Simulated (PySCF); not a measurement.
# C2H6Te2: the cost of one run

Programs: PySCF 2.14.0, with routines of our own; each step states its level. All values are computed. Atoms count from 0.

### Step 1. The starting structure

10 atoms, charge 0, multiplicity 1; geometry from: GFN2-xTB.

### Step 2. Geometry optimisation at PBE0-D3(BJ)/def2-SVP

What the job is given:

```
{"job": {"xc": "PBE0", "basis": "def2-SVP", "d3": "d3bj", "grid": 1, "maxiter": 30, "shake": 0.01, "kind": "geom"}, "charge": 0, "multiplicity": 1}
C      2.190080     0.017020     0.116970
Te     0.900230    -1.705370    -0.141520
Te    -1.262490    -0.675700     1.114560
C     -2.097130     0.225300    -0.642930
H      3.142570    -0.202740    -0.297640
H      1.758390     0.893550    -0.427790
H      2.273390     0.290510     1.161670
H     -2.265160    -0.519000    -1.412190
H     -1.500580     1.019580    -1.002950
H     -3.088860     0.635910    -0.342080
```

Run with:

```bash
$ OMP_NUM_THREADS=1 python heavy_run.py task.json out
```

This one command runs all jobs of the session in turn.

**Question.** How long does this first job take on 1 thread of Arm Neoverse V2, shared host, and how much memory does it need?

About 31 s, with a peak of 0.45 GiB.
